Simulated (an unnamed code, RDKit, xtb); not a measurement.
# B3N4H7O: ranking a sample of isomers, part 2 of 2

Which of a sample of isomers of B3N4H7O is the most stable in the gas at 298.15 K, and what are its properties? The sample is small against all isomers, and the most stable one of this formula need not be in it.

xtb, the unnamed code and PySCF; isolated molecules. Earlier steps stand in the parts before.

## Step 7: Vibrations and thermal terms

The lowest few in one piece go on as finalists. In this search the thermal terms come from GFN2-xTB at its own nearest minimum. The first, c931a:

File start.xyz:

```xyz
15
c931a
B     -0.732487     1.642705    -0.548605
B      1.547013     0.630746    -0.098883
B     -0.380163    -0.861622    -0.745619
N     -1.580229     2.786656    -0.628719
N      0.673450     1.756279    -0.187445
N      1.008754    -0.670390    -0.379952
N     -1.211472     0.305535    -0.818992
O     -0.949831    -2.093976    -1.026563
H     -1.260577     3.734277    -0.442273
H     -2.565163     2.735990    -0.878868
H      1.063194     2.676931     0.013654
H      2.719751     0.767927     0.207174
H      1.639576    -1.469140    -0.314387
H     -0.315133    -2.824905    -0.952308
H     -2.187791     0.157117    -1.077604
```

Command:

```bash
$ xtb start.xyz --gfn 2 --ohess tight
```

The log of the run, shortened:

```text
* xtb version 6.7.1
[...]
          :  # basis functions                  39          :
[...]
          :  # electrons                        42          :
[...]
          :  Hamiltonian                  GFN2-xTB          :
[...]
          :  net charge                          0          :
          :  unpaired electrons                  0          :
[...]
   *** convergence criteria satisfied after 11 iterations ***
[...]
   *** GEOMETRY OPTIMIZATION CONVERGED AFTER 7 ITERATIONS ***
[...]
   *** convergence criteria satisfied after 3 iterations ***
[...]
         ::                     SUMMARY                     ::
         :::::::::::::::::::::::::::::::::::::::::::::::::::::
         :: total energy             -23.279452208732 Eh    ::
         :: gradient norm              0.000044042140 Eh/a0 ::
         :: HOMO-LUMO gap              5.680657421677 eV    ::
         ::.................................................::
         :: SCC energy               -23.539250446928 Eh    ::
         :: -> isotropic ES            0.136698857657 Eh    ::
         :: -> anisotropic ES          0.012657610611 Eh    ::
         :: -> anisotropic XC          0.002998292136 Eh    ::
         :: -> dispersion             -0.009502618566 Eh    ::
         :: repulsion energy           0.259798238196 Eh    ::
         :: add. restraining           0.000000000000 Eh    ::
         :: total charge              -0.000000000000 e     ::
         :::::::::::::::::::::::::::::::::::::::::::::::::::::
[...]
        21        2.0000           -0.3571627              -9.7189 (HOMO)
        22                         -0.1484024              -4.0382 (LUMO)
[...]
molecular dipole:
                 x           y           z       tot (Debye)
 q only:       -0.052       0.320       0.023
   full:       -0.054       0.242       0.014       0.632
molecular quadrupole (traceless):
[...]
          | TOTAL ENERGY              -23.279452208732 Eh   |
          | TOTAL ENTHALPY            -23.158528445635 Eh   |
          | TOTAL FREE ENERGY         -23.199612184741 Eh   |
          | GRADIENT NORM               0.000044055008 Eh/α |
[...]
```

## Step 8: Thermal terms of the finalists

As xtb prints them, at 298.15 K, with its own treatment of low modes:

```tsv
label	SMILES	spin	lowest mode (cm⁻¹)	zero-point (kcal/mol)	G − E (kcal/mol)
c931a	NB1NBNB(O)N1	singlet	133	70.1	50.1
c968a	NN1BNBNB1O	singlet	63i	69.2	49.6
c811a	NN1BNB(O)NB1	singlet	150i	69.0	49.4
```

c968a, c811a keep an imaginary mode, so the thermal terms were not taken at a true minimum.

## Step 9: Last filter: a higher level

Each finalist gets a single point at CCSD(T)/def2-SVP + MP2/def2-TZVPP - MP2/def2-SVP.

c931a, CCSD(T)/def2-SVP:

File input.yaml:

```yaml
crystal:
  periodic: [false, false, false]
  atoms:
    - symbol: B
      position_ang: [-0.732487, 1.642705, -0.548605]
    - symbol: B
      position_ang: [1.547013, 0.630746, -0.098883]
    - symbol: B
      position_ang: [-0.380163, -0.861622, -0.745619]
    - symbol: "N"
      position_ang: [-1.580229, 2.786656, -0.628719]
    - symbol: "N"
      position_ang: [0.673450, 1.756279, -0.187445]
    - symbol: "N"
      position_ang: [1.008754, -0.670390, -0.379952]
    - symbol: "N"
      position_ang: [-1.211472, 0.305535, -0.818992]
    - symbol: O
      position_ang: [-0.949831, -2.093976, -1.026563]
    - symbol: H
      position_ang: [-1.260577, 3.734277, -0.442273]
    - symbol: H
      position_ang: [-2.565163, 2.735990, -0.878868]
    - symbol: H
      position_ang: [1.063194, 2.676931, 0.013654]
    - symbol: H
      position_ang: [2.719751, 0.767927, 0.207174]
    - symbol: H
      position_ang: [1.639576, -1.469140, -0.314387]
    - symbol: H
      position_ang: [-0.315133, -2.824905, -0.952308]
    - symbol: H
      position_ang: [-2.187791, 0.157117, -1.077604]
basis:
  gaussian:
    orbitals: def2-SVP
correlation:
  method: ccsd_t
  frozen_orbitals: {O: 1, H: 0, "N": 1, B: 1}
```

Command:

```bash
$ dft run input.yaml --threads 2 --pin off --max-ram 5220MiB --events-out events.jsonl --progress --plain --runs-dir runs
```

The log of the run, shortened:

```text
Warning: RAYON_NUM_THREADS=2 ignored (pool sized by the plan → 2); use --threads N
Functional definition: HF
  name "HF"
[...]
1488 factors; integrals over basis functions are off by at most 1.4e-3 eV
[...]
mean field -10092.33319578 eV, -370.8864041158 hartree, gradient 1.3e-6 eV, S^2 0.000000; 0 other end points of the search recorded, 0 dependent functions left out
8 core orbitals not correlated: weight in the atoms' cores, before any rotation towards them, 1.000 or more for the frozen orbitals, at most 0.000 for the correlated occupied ones
reference -10092.33319578 eV, -370.8864041158 hartree; 21, 21 occupied and 118, 118 virtual orbitals, 1488 factors
second order -29.46514348 eV of doubles, -0.00000000 eV of singles
cycle   1  -30.04533072 eV  change   -5.8e-1 eV  update   1.2e-1
[...]
cycle   9  -30.87917813 eV  change   -1.2e-5 eV  update   2.4e-5
perturbative correction -0.92193855 eV, -0.0338806170 hartree
Total energy: -10124.13431246 eV, -372.0550735984 hartree
```

It took 1.7 min on 2 threads of Arm Neoverse V1, shared host; peak memory 1.4 GiB.

## Step 10: c931a at MP2/def2-TZVPP

File input.yaml:

```yaml
crystal:
  periodic: [false, false, false]
  atoms:
    - {symbol: B, position_ang: [-0.732487, 1.642705, -0.548605]}
    - {symbol: B, position_ang: [1.547013, 0.630746, -0.098883]}
    - {symbol: B, position_ang: [-0.380163, -0.861622, -0.745619]}
    - {symbol: "N", position_ang: [-1.580229, 2.786656, -0.628719]}
    - {symbol: "N", position_ang: [0.673450, 1.756279, -0.187445]}
    - {symbol: "N", position_ang: [1.008754, -0.670390, -0.379952]}
    - {symbol: N, position_ang: [-1.211472, 0.305535, -0.818992]}
    - {symbol: O, position_ang: [-0.949831, -2.093976, -1.026563]}
    - {symbol: H, position_ang: [-1.260577, 3.734277, -0.442273]}
    - {symbol: H, position_ang: [-2.565163, 2.735990, -0.878868]}
    - {symbol: H, position_ang: [1.063194, 2.676931, 0.013654]}
    - {symbol: H, position_ang: [2.719751, 0.767927, 0.207174]}
    - {symbol: H, position_ang: [1.639576, -1.469140, -0.314387]}
    - {symbol: H, position_ang: [-0.315133, -2.824905, -0.952308]}
    - {symbol: H, position_ang: [-2.187791, 0.157117, -1.077604]}
basis:
  gaussian: {orbitals: def2-TZVPP}
magnetization: {spin_polarized: false}
correlation: {method: mp2, frozen_orbitals: {O: 1, H: 0, "N": 1, B: 1}}
```

Command:

```bash
$ dft run input.yaml --threads 2 --pin off --max-ram 5220MiB --events-out events.jsonl --progress --plain --runs-dir runs
```

The log of the run:

```text
Warning: RAYON_NUM_THREADS=2 ignored (pool sized by the plan → 2); use --threads N
[... 2 set-up lines as earlier in the session ...]
  exchange = exact_x
  correlation = 0
2097 factors; integrals over basis functions are off by at most 1.5e-3 eV
mean field evaluation 1: about -10094.8875 eV, gradient 6.6e1 eV
mean field evaluation 2: about -10095.1375 eV, gradient 6.6e1 eV
mean field evaluation 4: about -10103.8610 eV, gradient 4.6e0 eV
mean field evaluation 8: about -10103.9474 eV, gradient 3.1e-1 eV
mean field -10103.94768548 eV, -371.3132287397 hartree, gradient 1.3e-6 eV, S^2 0.000000; 0 other end points of the search recorded, 0 dependent functions left out
8 core orbitals not correlated: weight in the atoms' cores, before any rotation towards them, 1.000 or more for the frozen orbitals, at most 0.000 for the correlated occupied ones
reference -10103.94768548 eV, -371.3132287397 hartree; 21, 21 occupied and 317, 317 virtual orbitals, 2097 factors
second order -36.67131481 eV of doubles, -0.00000000 eV of singles
Total energy: -10140.61900029 eV, -372.6608747021 hartree
```

It took 28 s on 2 threads of Arm Neoverse V1, shared host; peak memory 1.2 GiB.

## Step 11: c968a at CCSD(T)/def2-SVP

File input.yaml:

```yaml
crystal:
  periodic: [false, false, false]
  atoms:
    - {symbol: B, position_ang: [1.065851, 0.625240, 0.985175]}
    - {symbol: B, position_ang: [-0.341062, -1.333721, 1.746832]}
    - {symbol: B, position_ang: [-0.590560, -0.463475, -0.602058]}
    - {symbol: "N", position_ang: [0.721619, 1.403398, -1.395110]}
    - {symbol: N, position_ang: [0.430827, 0.536498, -0.294250]}
    - {symbol: "N", position_ang: [0.658847, -0.321776, 1.981930]}
    - {symbol: "N", position_ang: [-0.943799, -1.379179, 0.453629]}
    - {symbol: O, position_ang: [-1.150790, -0.483948, -1.847887]}
    - {symbol: H, position_ang: [0.558933, 2.377480, -1.103151]}
    - {symbol: H, position_ang: [1.726528, 1.340434, -1.611314]}
    - {symbol: H, position_ang: [1.913726, 1.473387, 1.204123]}
    - {symbol: H, position_ang: [1.097626, -0.277702, 2.901493]}
    - {symbol: H, position_ang: [-0.655740, -2.117978, 2.622976]}
    - {symbol: H, position_ang: [-1.655014, -2.084514, 0.257119]}
    - {symbol: H, position_ang: [-0.698613, 0.258150, -2.322357]}
basis:
  gaussian:
    orbitals: def2-SVP
correlation:
  method: ccsd_t
  frozen_orbitals: {O: 1, H: 0, "N": 1, B: 1}
```

Command:

```bash
$ dft run input.yaml --threads 2 --pin off --max-ram 5220MiB --events-out events.jsonl --progress --plain --runs-dir runs
```

The log of the run, shortened:

```text
Warning: RAYON_NUM_THREADS=2 ignored (pool sized by the plan → 2); use --threads N
[... 2 set-up lines as earlier in the session ...]
[...]
1490 factors; integrals over basis functions are off by at most 1.0e-3 eV
[...]
mean field -10089.77031563 eV, -370.7922200074 hartree, gradient 1.1e-6 eV, S^2 0.000000; 0 other end points of the search recorded, 0 dependent functions left out
8 core orbitals not correlated: weight in the atoms' cores, before any rotation towards them, 1.000 or more for the frozen orbitals, at most 0.000 for the correlated occupied ones
reference -10089.77031563 eV, -370.7922200074 hartree; 21, 21 occupied and 118, 118 virtual orbitals, 1490 factors
second order -29.63511499 eV of doubles, -0.00000000 eV of singles
cycle   1  -30.20340581 eV  change   -5.7e-1 eV  update   1.2e-1
[...]
cycle   9  -31.10762796 eV  change   -3.1e-5 eV  update   3.3e-5
perturbative correction -0.97600088 eV, -0.0358673710 hartree
Total energy: -10121.85394447 eV, -371.9712716202 hartree
```

It took 1.7 min on 2 threads of Arm Neoverse V1, shared host; peak memory 1.4 GiB.

## Step 12: The ranking

Energies in kcal/mol from c931a; G adds the thermal terms to the CCSD(T)/def2-SVP + MP2/def2-TZVPP - MP2/def2-SVP energy. The columns left of the relaxed level are at the tight-binding geometries.

```tsv
label	SMILES	spin	GFN2-xTB	HF/STO-3G	r2SCAN-D4/def2-SVP	PBE-D3(BJ)/def2-SVP	HF/def2-SVP	MP2/def2-SVP	CCSD(T)/def2-SVP + MP2/def2-TZVPP - MP2/def2-SVP	G	share at equilibrium	T1
c931a	NB1NBNB(O)N1	singlet	0.0	0.0	0.0	0.0	0.0	0.0	0.0	0.0	100.0 %	0.014
c968a	NN1BNBNB1O	singlet	32.9	44.5	55.9	50.4	59.1	55.2	56.2	55.7	< 0.1 %	0.015
c811a	NN1BNB(O)NB1	singlet	34.6	51.1	63.1	57.7	63.5	61.5	60.8	60.0	< 0.1 %	0.015
```

Lowest found: c931a, `NB1NBNB(O)N1`, a singlet. Bond lengths: B1–N4 1.426 Å, B1–N5 1.456 Å, B2–N5 1.428 Å, B2–N6 1.436 Å, B3–N6 1.449 Å, B1–N7 1.446 Å, B3–N7 1.435 Å, B3–O8 1.386 Å, N4–H9 1.017 Å, N4–H10 1.017 Å, N5–H11 1.020 Å, B2–H12 1.220 Å, N6–H13 1.020 Å, O8–H14 0.971 Å, N7–H15 1.021 Å. Some angles: N4–B1–N5 121.7°, N4–B1–N7 122.3°, N5–B1–N7 116.0°, B1–N5–B2 123.0°, N5–B2–N6 118.2°, B2–N6–B3 121.9°, N6–B3–N7 117.4°, N6–B3–O8 124.2°, N7–B3–O8 118.3°, B1–N7–B3 123.4°.

```xyz
15

B    -0.7325    1.6427   -0.5486
B     1.5470    0.6307   -0.0989
B    -0.3802   -0.8616   -0.7456
N    -1.5802    2.7867   -0.6287
N     0.6734    1.7563   -0.1874
N     1.0088   -0.6704   -0.3800
N    -1.2115    0.3055   -0.8190
O    -0.9498   -2.0940   -1.0266
H    -1.2606    3.7343   -0.4423
H    -2.5652    2.7360   -0.8789
H     1.0632    2.6769    0.0137
H     2.7198    0.7679    0.2072
H     1.6396   -1.4691   -0.3144
H    -0.3151   -2.8249   -0.9523
H    -2.1878    0.1571   -1.0776
```

## Step 13: Summary of results

What follows sums up all 2 parts.

| quantity | value |
| --- | --- |
| lowest structure found | NB1NBNB(O)N1, singlet |
| next finalist | NN1BNBNB1O, singlet, 55.7 kcal/mol higher in G |
| share at equilibrium, among the finalists | 100.0 % |
| funnel | 24 starts, 9 minima at GFN2-xTB, 6 screening runs, 3 relaxed, 3 ranked |

What this shows: The lowest structure found is `NB1NBNB(O)N1`. The margin of 55.7 kcal/mol over the next finalist is beyond the usual error of the last level; it says nothing of structures that weren't ranked. GFN2-xTB, HF/STO-3G, r2SCAN-D4/def2-SVP, PBE-D3(BJ)/def2-SVP, HF/def2-SVP and MP2/def2-SVP already put its bonding pattern lowest among the structures in one piece. The search is not exhaustive (a finite list of starts, one conformer a finalist), so a lower isomer can't be ruled out. Only 6 drawn patterns were tried, so whole families of isomers are missing, and the result ranks this sample alone.
